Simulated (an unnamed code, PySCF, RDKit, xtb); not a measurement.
# Solving CH2FLiOTe, step by step

Given the formula CH2FLiOTe and nothing else, which arrangement of the atoms is the most stable in the gas at 298.15 K, and what are its properties?

Plan: many cheap relaxations first (GFN2-xTB), then density-functional screening, relaxation at PBE0-D3(BJ)/def2-SVP, vibrations and a final energy. The numbers are computed, not measured.

3 further runs of the same task are left out: 3 set aside as unsound or not needed.

## Step 1: Drawing up candidates

A program enumerates the bonding patterns with one Lewis structure each (two rings at most, one unusual centre or charged pair), with their diastereomers. O–O, O–halogen and N–halogen bonds and N–N–N chains are not drawn. That gives 98 candidates.

c010 [Li]/[Te](F)=C\O; c024 [Li][Te@H](F)C=O; c026 O[Te][CH+][Li-][F]; c040 [Li][CH2][Te](=O)F; c043 [Li]/[C](F)=[TeH]/O; c047 [Li][O]/C=[TeH]/F; c064 [LiH-]/[O+]=C(\F)[TeH]; c079 [Li][Te@](=C)(=O)F; c080 [Li][C@](O)(F)[TeH]; c094 O[CH+][Li-][Te]F; c097 [Li]/[C](F)=[TeH]\O; c100 [Li][CH]=[Te@H](=O)F; c106 O[Te][Li-][CH+]F; c115 [LiH-]/[O+]=C/[Te]F; c123 C=[O+][Li-][Te]F; c131 [Li][CH2]O[Te]F; c159 [LiH-][O+]1[Te][C@@H]1F; c160 O=[C](F)[Li-][TeH2+]; c181 O[Te+]1[Li-][C@@H]1F; c189 [Li][C@H]1O[Te@@H]1F; c191 F[CH2][Li-][O+]=[Te]; c193 F/C=[O+]\[Li-][TeH]; c195 [Li][C@H](O)[Te]F; c204 O=[CH][Li-][TeH+]F; c211 O[C+](F)[Li-][TeH]; c218 F[Te+]1[Li-][CH2]O1; c228 F[Te][O+]1[Li-][CH2]1; c243 [Li][Te]OCF; c281 [F][Li-][OH+]C=[Te]; c298 FC[Te+]1[Li-][O]1; c306 F[Te][C@@H]1[Li-][OH+]1; c314 [F][Li-]/[O+]=C\[TeH]; c316 [OH][Li-]/[Te+]=C/F; c333 [Li][C@H](F)[Te]O; c342 [Li]/[CH]=[Te](\O)F; c356 [Li][C@H](F)[TeH]=O; c360 [Li]/[C](O)=[TeH]\F; c364 [Li]/[Te](O)=C/F; c369 [Li][O][Te](=C)F; c385 [Li][Te@](#C)(O)F; and 58 more.

Candidates are built by distance geometry, with a force field where one applies, in up to four conformers (letters a to d). 10 starts with atoms placed at random are added, to find patterns that the rules miss.

## Step 2: Search with GFN2-xTB

All 130 starts are relaxed the same way. One of them, c218a (enumerated, embedded by distance geometry and UFF), in full:

Input file start.xyz:

```xyz
7
c218a
C     -1.278404    -1.897989    -0.447634
F     -0.808649    -0.380999     2.578779
Li    -0.071041    -2.947426     0.790176
O     -0.955532    -0.498921    -0.255772
Te     0.553762    -0.527095     1.079171
H     -2.329329    -2.019312    -0.189546
H     -1.140602    -2.182432    -1.503381
```

Started as:

```sh
$ xtb start.xyz --gfn 2 --opt
```

What it wrote (excerpt; [...] marks lines left out):

```text
* xtb version 6.7.1
[...]
          :  # basis functions                  28          :
[...]
          :  # electrons                        26          :
[...]
          :  Hamiltonian                  GFN2-xTB          :
[...]
          :  net charge                          0          :
          :  unpaired electrons                  0          :
[...]
   *** convergence criteria satisfied after 20 iterations ***
[...]
   *** GEOMETRY OPTIMIZATION CONVERGED AFTER 18 ITERATIONS ***
[...]
   *** convergence criteria satisfied after 3 iterations ***
[...]
         ::                     SUMMARY                     ::
         :::::::::::::::::::::::::::::::::::::::::::::::::::::
         :: total energy             -15.321532101124 Eh    ::
         :: gradient norm              0.000937115658 Eh/a0 ::
         :: HOMO-LUMO gap              1.050549336103 eV    ::
         ::.................................................::
         :: SCC energy               -15.376263716493 Eh    ::
         :: -> isotropic ES            0.062150067522 Eh    ::
         :: -> anisotropic ES         -0.005639480988 Eh    ::
         :: -> anisotropic XC         -0.001505929341 Eh    ::
         :: -> dispersion             -0.004144415508 Eh    ::
         :: repulsion energy           0.054731615369 Eh    ::
         :: add. restraining           0.000000000000 Eh    ::
         :: total charge               0.000000000000 e     ::
         :::::::::::::::::::::::::::::::::::::::::::::::::::::
[...]
        13        2.0000           -0.3259288              -8.8690 (HOMO)
        14                         -0.2873219              -7.8184 (LUMO)
[...]
          | TOTAL ENERGY              -15.321532101124 Eh   |
          | GRADIENT NORM               0.000937115658 Eh/α |
          | HOMO-LUMO GAP               1.050549336103 eV   |
           -------------------------------------------------
[...]
```

## Step 3: What the search left

126 of the 130 relaxations converged; 54 ended on a minimum already found. 72 distinct structures remain, the lowest 22 here:

| label | start | SMILES after | spin | energy (kcal/mol) | note |
| --- | --- | --- | --- | --- | --- |
| c830a | drawn | [F][Li]1[O][CH][TeH]1 ‡ | singlet | 0.0 | bonds changed |
| c314a | drawn | [F][Li]1[O][CH][TeH]1 ‡ | singlet | 9.4 |  |
| c648a | drawn | [F][Li]1[O][CH]1[TeH] ‡ | singlet | 10.5 | bonds changed |
| c439a | drawn | [F][Li]1[O]2[CH2][Te]12 ‡ | singlet | 11.0 | bonds changed |
| c873a | drawn | [F][Li]1[O][CH][TeH]1 ‡ | singlet | 11.3 | bonds changed |
| c907b | drawn | [CH2]1[O][Li]2[F][Te]12 ‡ | singlet | 14.7 | bonds changed |
| c933a | drawn | [CH2][Te]1[O][Li]1[F] ‡ | singlet | 16.7 | bonds changed |
| c447b | drawn | [F][Li]1[OH][CH][Te]1 ‡ | singlet | 21.8 | bonds changed |
| c195a | drawn | [OH][CH][Te][Li][F] ‡ | singlet | 22.2 | bonds changed |
| c907a | drawn | [F][Te]1[Li][O][CH2]1 ‡ | singlet | 25.6 | bonds changed |
| c047a | drawn | [F][Te]12[H][Li]1[O][CH]2 ‡ | singlet | 26.2 | bonds changed |
| c228a | drawn | [CH2][O]1[Te][Li]1[F] ‡ | singlet | 26.2 | bonds changed |
| c243a | drawn | [Li]1[F][CH2][O][Te]1 ‡ | singlet | 27.9 | bonds changed |
| c754a | drawn | [F][Te]1[LiH]2[O][CH]21 ‡ | singlet | 28.1 | bonds changed |
| c720a | drawn | [OH][CH][Te][Li][F] ‡ | singlet | 28.4 |  |
| c040a | drawn | [F][Te]12[CH2][Li]1[O]2 ‡ | singlet | 28.5 | bonds changed |
| c115a | drawn | [F][Te]1[LiH][O][CH]1 ‡ | singlet | 29.5 | bonds changed |
| c281b | drawn | [F][Li][OH][CH][Te] ‡ | singlet | 33.9 |  |
| c387a | drawn | [F][C]1[O][LiH][TeH]1 ‡ | singlet | 34.2 | bonds changed |
| c064a | drawn | [F][C]12[O][LiH]1[TeH]2 ‡ | singlet | 34.7 | bonds changed |
| c491 | random and drawn | [CH2]1[F][Li]2[O][Te]12 ‡ | singlet | 36.2 |  |
| c123a | drawn | [CH2][O][Li]1[F][Te]1 ‡ | singlet | 36.4 | bonds changed |

‡ marks the bonded skeleton alone, with all bonds drawn single: no Lewis structure was assigned that passes a check against the bond lengths.

## Step 4: Screening with a density functional

A choice of the minima (the low ones first, few conformers of a pattern, up to a cap) and the lowest that fell apart get a single point at r2SCAN-D4/def2-SVP on the tight-binding geometry, and one at HF/STO-3G for comparison. The lowest singlets are also tried as triplets at the same geometry (label ending in t). Within 30 kcal/mol but not screened, among others: c115a. The first, c830a:

Input file input.yaml:

```yaml
crystal:
  periodic: [false, false, false]
  atoms:
    - {symbol: C, position_ang: [-0.095505, -1.403466, 0.041861]}
    - {symbol: F, position_ang: [-2.449612, -1.583288, 1.912641]}
    - {symbol: Li, position_ang: [-0.943523, -1.429167, 2.419799]}
    - {symbol: O, position_ang: [0.329321, -1.339865, 1.192955]}
    - {symbol: Te, position_ang: [-2.051003, -1.604286, -0.520005]}
    - {symbol: H, position_ang: [-1.519912, -1.589585, -2.133157]}
    - {symbol: H, position_ang: [0.627535, -1.349947, -0.783775]}
basis:
  gaussian: {orbitals: def2-SVP}
hamiltonian: {xc: {name: r2SCAN}, dispersion: d4}
scf: {lower_state_search: "off"}
```

Started as:

```sh
$ dft run input.yaml --threads 1 --pin off --max-ram 2610MiB --events-out events.jsonl --progress --plain --runs-dir runs
```

What it wrote (excerpt; [...] marks lines left out):

```text
Warning: RAYON_NUM_THREADS=1 ignored (pool sized by the plan → 1); use --threads N
Functional definition: r2SCAN
  name "r2SCAN"
[...]
1021 factors; their error is unknown
[...]
mean field -13328.33274247 eV, -489.8071940174 hartree, gradient 2.6e-6 eV, S^2 0.000000; 0 other end points of the search recorded, 0 dependent functions left out
reference -13328.33277678 eV, -489.8071952783 hartree; 26, 26 occupied and 61, 61 virtual orbitals, 1021 factors
Total energy: -13328.36913489 eV, -489.8085314142 hartree
Checks for a lower state left out: stability, starts, cluster_reference, orbital_swaps, neighbouring_geometries, increment
```

Run time: 6 s. Hardware: 1 thread of Intel Xeon at 2.50GHz (Skylake/Cascade Lake), shared host.

Relative energies in kcal/mol, each column from its lowest structure that stays in one piece:

```
 label                       SMILES     spin  GFN2-xTB  HF/STO-3G  r2SCAN-D4/def2-SVP
 c830a      [F][Li]1[O][CH][TeH]1 ‡  singlet       0.0       49.1                 0.0
 c195a        [OH][CH][Te][Li][F] ‡  singlet      22.2       22.7                 0.7
 c243a      [Li]1[F][CH2][O][Te]1 ‡  singlet      27.9        0.0                14.7
 c907b    [CH2]1[O][Li]2[F][Te]12 ‡  singlet      14.7       22.1                15.2
 c648a      [F][Li]1[O][CH]1[TeH] ‡  singlet      10.5       49.8                16.5
 c873a      [F][Li]1[O][CH][TeH]1 ‡  singlet      11.3       40.0                25.3
 c314a      [F][Li]1[O][CH][TeH]1 ‡  singlet       9.4       39.7                25.4
 c447b      [F][Li]1[OH][CH][Te]1 ‡  singlet      21.8       35.1                27.2
 c720a        [OH][CH][Te][Li][F] ‡  singlet      28.4       46.9                30.4
 c907a      [F][Te]1[Li][O][CH2]1 ‡  singlet      25.6       83.2                36.4
 c933a      [CH2][Te]1[O][Li]1[F] ‡  singlet      16.7      142.6                42.1
c243at      [Li]1[F][CH2][O][Te]1 ‡  triplet         –          –                42.6
 c047a  [F][Te]12[H][Li]1[O][CH]2 ‡  singlet      26.2      107.1                44.6
 c439a    [F][Li]1[O]2[CH2][Te]12 ‡  singlet      11.0       50.6                46.2
 c228a      [CH2][O]1[Te][Li]1[F] ‡  singlet      26.2       61.8                50.2
 c040a    [F][Te]12[CH2][Li]1[O]2 ‡  singlet      28.5      118.9                58.6
c195at        [OH][CH][Te][Li][F] ‡  triplet         –          –                59.2
c830at      [F][Li]1[O][CH][TeH]1 ‡  triplet         –          –                75.5
 c754a    [F][Te]1[LiH]2[O][CH]21 ‡  singlet      28.1       89.4                99.4
```

‡ marks the bonded skeleton alone, with all bonds drawn single: no Lewis structure was assigned that passes a check against the bond lengths.

Measured from c830a, GFN2-xTB misplaces c754a by 71 kcal/mol against r2SCAN-D4/def2-SVP, so minima dropped on its energies alone could hide the lowest isomer.

## Step 5: Refinement at PBE0-D3(BJ)/def2-SVP

5 candidates are relaxed at PBE0-D3(BJ)/def2-SVP (chosen among the lowest in one piece). The first, c830a:

Changes to input.yaml since step 4:

```diff
@@ -12,3 +12,5 @@
   gaussian: {orbitals: def2-SVP}
-hamiltonian: {xc: {name: r2SCAN}, dispersion: d4}
-scf: {lower_state_search: "off"}
+total_charge: 0
+hamiltonian: {xc: {name: PBE0}, dispersion: d3bj}
+scf: {lower_state_search: off}
+relax: {f_tol: 0.003}
```

Started as:

```sh
$ dft run input.yaml --threads 1 --pin off --max-ram 2610MiB --events-out events.jsonl --progress --plain --runs-dir runs
```

What it wrote (excerpt; [...] marks lines left out):

```text
Warning: RAYON_NUM_THREADS=1 ignored (pool sized by the plan → 1); use --threads N
[...]
Functional definition: PBE0
  name "PBE0"
[...]
1068 factors; integrals over basis functions are off by at most 3.0e-4 eV
[...]
mean field -13322.07456544 eV, -489.5772102535 hartree, gradient 8.1e-7 eV, S^2 0.000000; 0 other end points of the search recorded, 0 dependent functions left out
[...]
Atom 3 at     0.312152    -1.338217     1.186506 Å, force    -0.000526    -0.000405    -0.000877 eV/Å
Atom 4 at    -2.117226    -1.609638    -0.560177 Å, force    -0.000839    -0.000085     0.001361 eV/Å
Atom 5 at    -1.468953    -1.583917    -2.140984 Å, force     0.000404    -0.000108    -0.001300 eV/Å
Atom 6 at     0.596989    -1.357401    -0.812460 Å, force     0.000344     0.000301     0.000392 eV/Å
Dipole moment:     0.516907     0.056783     0.328192 e Å
Checks for a lower state left out: stability, starts, cluster_reference, orbital_swaps, neighbouring_geometries, increment
```

Run time: 75 s. Hardware: 1 thread of Intel Xeon at 2.50GHz (Skylake/Cascade Lake), shared host.

Energy change by step (eV): 0.0000, -0.0775, -0.1078, -0.1025, -0.1180, -0.1189, -0.1191, -0.1192.

After the run. Bond lengths: F2–Li3 1.620 Å, C1–O4 1.222 Å, Li3–O4 1.862 Å, C1–Te5 2.103 Å, Te5–H6 1.709 Å, C1–H7 1.112 Å. Angles: F2–Li3–O4 105.8°, C1–O4–Li3 117.3°, O4–C1–Te5 127.2°, O4–C1–H7 119.7°, Te5–C1–H7 113.1°, C1–Te5–H6 84.4°.

## Step 6: The relaxed candidates

| label | spin | r2SCAN-D4/def2-SVP (kcal/mol) | PBE0-D3(BJ)/def2-SVP, relaxed (kcal/mol) | time | note |
| --- | --- | --- | --- | --- | --- |
| c195a | singlet | 0.7 | 0.0 | 1.7 min | H-bridged |
| c648a | singlet | 16.5 | 1.7 | 2.9 min | rearranged to [FH][Li][O][CH][Te] ‡ |
| c830a | singlet | 0.0 | 10.7 | 75 s | rearranged to [F][Li][O][CH][TeH] ‡ |
| c907b | singlet | 15.2 | 23.2 | 2.5 min | rearranged to [CH2][O][Li][F][Te] ‡ |
| c243a | singlet | 14.7 | 23.5 | 94 s | rearranged to [CH2]1[F][Li]2[Te][O]12 ‡ |

‡ marks the bonded skeleton alone, with all bonds drawn single: no Lewis structure was assigned that passes a check against the bond lengths.

c195a: Bond lengths: F2–Li3 1.695 Å, C1–O4 1.244 Å, C1–Te5 2.075 Å, Li3–Te5 2.634 Å, C1–H6 1.108 Å. Angles: F2–Li3–Te5 109.6°, O4–C1–Te5 130.0°, C1–Te5–Li3 85.1°, O4–C1–H6 115.6°, Te5–C1–H6 114.3°. A long bond or contact: O4–H7 1.228 Å. H7 bridges F2 and O4 (1.107 and 1.228 Å).

c648a: Bond lengths: F2–Li3 1.752 Å, C1–O4 1.240 Å, Li3–O4 1.800 Å, C1–Te5 2.077 Å, F2–H6 1.030 Å, C1–H7 1.112 Å. Angles: F2–Li3–O4 123.2°, C1–O4–Li3 123.6°, O4–C1–Te5 126.9°, Li3–F2–H6 99.7°, O4–C1–H7 117.8°, Te5–C1–H7 115.3°.

c830a: Bond lengths: F2–Li3 1.620 Å, C1–O4 1.222 Å, Li3–O4 1.862 Å, C1–Te5 2.103 Å, Te5–H6 1.709 Å, C1–H7 1.112 Å. Angles: F2–Li3–O4 105.8°, C1–O4–Li3 117.3°, O4–C1–Te5 127.2°, O4–C1–H7 119.7°, Te5–C1–H7 113.1°, C1–Te5–H6 84.4°.

c907b: Bond lengths: F2–Li3 1.733 Å, C1–O4 1.261 Å, Li3–O4 1.735 Å, F2–Te5 2.056 Å, C1–H6 1.107 Å, C1–H7 1.107 Å. Angles: F2–Li3–O4 106.9°, Li3–F2–Te5 118.1°, C1–O4–Li3 128.5°, O4–C1–H6 119.9°, O4–C1–H7 119.9°, H6–C1–H7 114.2°.

## Step 7: Harmonic analysis of the finalists

The lowest few in one piece go on as finalists (c907b, c243a drop out). Harmonic vibrations at PBE0-D3(BJ)/def2-SVP test each finalist and give the zero-point energy and the thermal terms. The first, c195a:

Input file input.yaml:

```yaml
crystal:
  periodic: [false, false, false]
  atoms:
    - {symbol: C, position_ang: [0.040806, -0.494131, -1.004774]}
    - {symbol: F, position_ang: [-0.052923, 1.563036, 1.260859]}
    - {symbol: Li, position_ang: [-1.167481, 2.235830, 0.174993]}
    - {symbol: O, position_ang: [0.596622, -0.350998, 0.098914]}
    - {symbol: Te, position_ang: [-1.362135, 0.701973, -1.957641]}
    - {symbol: H, position_ang: [0.333639, -1.397265, -1.575224]}
    - {symbol: H, position_ang: [0.293163, 0.640767, 0.756719]}
basis:
  gaussian:
    orbitals: def2-SVP
total_charge: 0
hamiltonian:
  xc: pbe0
  dispersion: d3bj
scf:
  lower_state_search: "off"
phonons: {}
```

Started as:

```sh
$ dft run input.yaml --threads 1 --pin off --max-ram 2610MiB --events-out events.jsonl --progress --plain --runs-dir runs
```

What it wrote (excerpt; [...] marks lines left out):

```text
Warning: RAYON_NUM_THREADS=1 ignored (pool sized by the plan → 1); use --threads N
[... 2 set-up lines as earlier in the session ...]
[...]
1076 factors; integrals over basis functions are off by at most 2.4e-4 eV
[...]
mean field -13322.65378273 eV, -489.5984960962 hartree, gradient 4.2e-6 eV, S^2 0.000000; 0 other end points of the search recorded, 0 dependent functions left out
[...]
Atom 5 at     0.333639    -1.397265    -1.575224 Å, force     0.001256    -0.001666     0.000126 eV/Å
Atom 6 at     0.293163     0.640767     0.756719 Å, force     0.002037    -0.000788     0.002292 eV/Å
Dipole moment:    -0.237041     0.485549     0.171846 e Å
Vibrations: 131.84 153.96 224.98 339.22 369.64 503.30 654.69 693.95 865.48 1251.25 1263.44 1371.00 1509.83 1763.50 3070.84 cm⁻¹, zero-point energy 0.878236 eV
Checks for a lower state left out: stability, starts, cluster_reference, orbital_swaps, neighbouring_geometries, increment
```

Wall time 5.1 min (1 thread of Intel Xeon at 2.50GHz (Skylake/Cascade Lake), shared host).

## Step 8: Thermal terms of the finalists

At 298.15 K and 1 atm, ideal gas, rigid rotor and harmonic oscillator:

```
label                 SMILES     spin  point group  lowest mode (cm⁻¹)  zero-point (kcal/mol)  G − E (kcal/mol)
c195a  [O][CH][Te][Li][FH] ‡  singlet           Cs                 132                   20.3               0.6
c648a  [FH][Li][O][CH][Te] ‡  singlet           Cs                 106                   19.7              -0.3
c830a  [F][Li][O][CH][TeH] ‡  singlet           Cs                 145                   19.2              -0.3
```

‡ marks the bonded skeleton alone, with all bonds drawn single: no Lewis structure was assigned that passes a check against the bond lengths.

## Step 9: Last filter: a higher level

Each finalist gets a single point at CCSD(T)/def2-SVP + MP2/def2-TZVPP - MP2/def2-SVP.

c195a, CCSD(T)/def2-SVP:

Changes to input.yaml since step 7:

```diff
@@ -13,8 +13,4 @@
     orbitals: def2-SVP
-total_charge: 0
-hamiltonian:
-  xc: pbe0
-  dispersion: d3bj
-scf:
-  lower_state_search: "off"
-phonons: {}
+correlation:
+  method: ccsd_t
+  frozen_orbitals: {H: 0, F: 1, Li: 0, Te: 4, O: 1, C: 1}
```

Started as:

```sh
$ dft run input.yaml --threads 1 --pin off --max-ram 2610MiB --events-out events.jsonl --progress --plain --runs-dir runs
```

What it wrote (excerpt; [...] marks lines left out):

```text
Warning: RAYON_NUM_THREADS=1 ignored (pool sized by the plan → 1); use --threads N
Functional definition: HF
  name "HF"
[...]
970 factors; integrals over basis functions are off by at most 1.1e-3 eV
[...]
mean field -13270.21700065 eV, -487.6714798978 hartree, gradient 2.8e-6 eV, S^2 0.000000; 0 other end points of the search recorded, 0 dependent functions left out
7 core orbitals not correlated: weight in the atoms' cores, before any rotation towards them, 1.000 or more for the frozen orbitals, at most 0.000 for the correlated occupied ones
reference -13270.21700065 eV, -487.6714798978 hartree; 19, 19 occupied and 61, 61 virtual orbitals, 970 factors
second order -17.57436726 eV of doubles, -0.00000000 eV of singles
cycle   1  -17.49216660 eV  change    8.2e-2 eV  update   1.3e-1
[...]
cycle  10  -18.10207630 eV  change   -4.5e-5 eV  update   4.5e-5
perturbative correction -0.53904600 eV, -0.0198095752 hartree
Total energy: -13288.85812295 eV, -488.3565285070 hartree
```

Run time: 26 s. Hardware: 1 thread of Intel Xeon at 2.50GHz (Skylake/Cascade Lake), shared host.

## Step 10: c195a at MP2/def2-TZVPP

Changes to input.yaml since step 9:

```diff
@@ -12,5 +12,5 @@
   gaussian:
-    orbitals: def2-SVP
+    orbitals: def2-TZVPP
 correlation:
-  method: ccsd_t
+  method: mp2
   frozen_orbitals: {H: 0, F: 1, Li: 0, Te: 4, O: 1, C: 1}
```

Started as:

```sh
$ dft run input.yaml --threads 1 --pin off --max-ram 2610MiB --events-out events.jsonl --progress --plain --runs-dir runs
```

What it wrote (excerpt; [...] marks lines left out):

```text
Warning: RAYON_NUM_THREADS=1 ignored (pool sized by the plan → 1); use --threads N
[... 2 set-up lines as earlier in the session ...]
[...]
1399 factors; integrals over basis functions are off by at most 7.4e-4 eV
[...]
mean field -13277.82750542 eV, -487.9511607894 hartree, gradient 2.0e-6 eV, S^2 0.000000; 0 other end points of the search recorded, 0 dependent functions left out
7 core orbitals not correlated: weight in the atoms' cores, before any rotation towards them, 1.000 or more for the frozen orbitals, at most 0.000 for the correlated occupied ones
reference -13277.82750542 eV, -487.9511607894 hartree; 19, 19 occupied and 164, 164 virtual orbitals, 1399 factors
second order -31.84720334 eV of doubles, -0.00000000 eV of singles
Total energy: -13309.67470876 eV, -489.1215239254 hartree
```

Run time: 17 s. Hardware: 1 thread of Intel Xeon at 2.50GHz (Skylake/Cascade Lake), shared host.

## Step 11: c648a at CCSD(T)/def2-SVP

Input file input.yaml:

```yaml
crystal:
  periodic: [false, false, false]
  atoms:
    - {symbol: C, position_ang: [-0.273351, -0.599422, 1.034508]}
    - {symbol: F, position_ang: [-1.959383, -2.927027, -0.912839]}
    - {symbol: Li, position_ang: [-2.570696, -1.595163, 0.047233]}
    - {symbol: O, position_ang: [-1.508365, -0.493884, 0.994276]}
    - {symbol: Te, position_ang: [0.888956, -2.019081, 0.061717]}
    - {symbol: H, position_ang: [-0.950789, -2.821076, -0.732814]}
    - {symbol: H, position_ang: [0.290512, 0.134124, 1.651270]}
basis:
  gaussian:
    orbitals: def2-SVP
correlation:
  method: ccsd_t
  frozen_orbitals: {H: 0, F: 1, Li: 0, Te: 4, O: 1, C: 1}
```

Started as:

```sh
$ dft run input.yaml --threads 1 --pin off --max-ram 2610MiB --events-out events.jsonl --progress --plain --runs-dir runs
```

What it wrote (excerpt; [...] marks lines left out):

```text
Warning: RAYON_NUM_THREADS=1 ignored (pool sized by the plan → 1); use --threads N
[... 2 set-up lines as earlier in the session ...]
[...]
969 factors; integrals over basis functions are off by at most 1.8e-3 eV
[...]
mean field -13270.13185501 eV, -487.6683508532 hartree, gradient 2.9e-6 eV, S^2 0.000000; 0 other end points of the search recorded, 0 dependent functions left out
7 core orbitals not correlated: weight in the atoms' cores, before any rotation towards them, 1.000 or more for the frozen orbitals, at most 0.000 for the correlated occupied ones
reference -13270.13185501 eV, -487.6683508532 hartree; 19, 19 occupied and 61, 61 virtual orbitals, 969 factors
second order -17.55694059 eV of doubles, -0.00000000 eV of singles
cycle   1  -17.47184682 eV  change    8.5e-2 eV  update   1.3e-1
[...]
cycle  10  -18.08266872 eV  change   -2.7e-5 eV  update   4.3e-5
perturbative correction -0.53660554 eV, -0.0197198899 hartree
Total energy: -13288.75112927 eV, -488.3525965615 hartree
```

Wall time 25 s (1 thread of Intel Xeon at 2.50GHz (Skylake/Cascade Lake), shared host).

(Continued in part 2 of 2.)
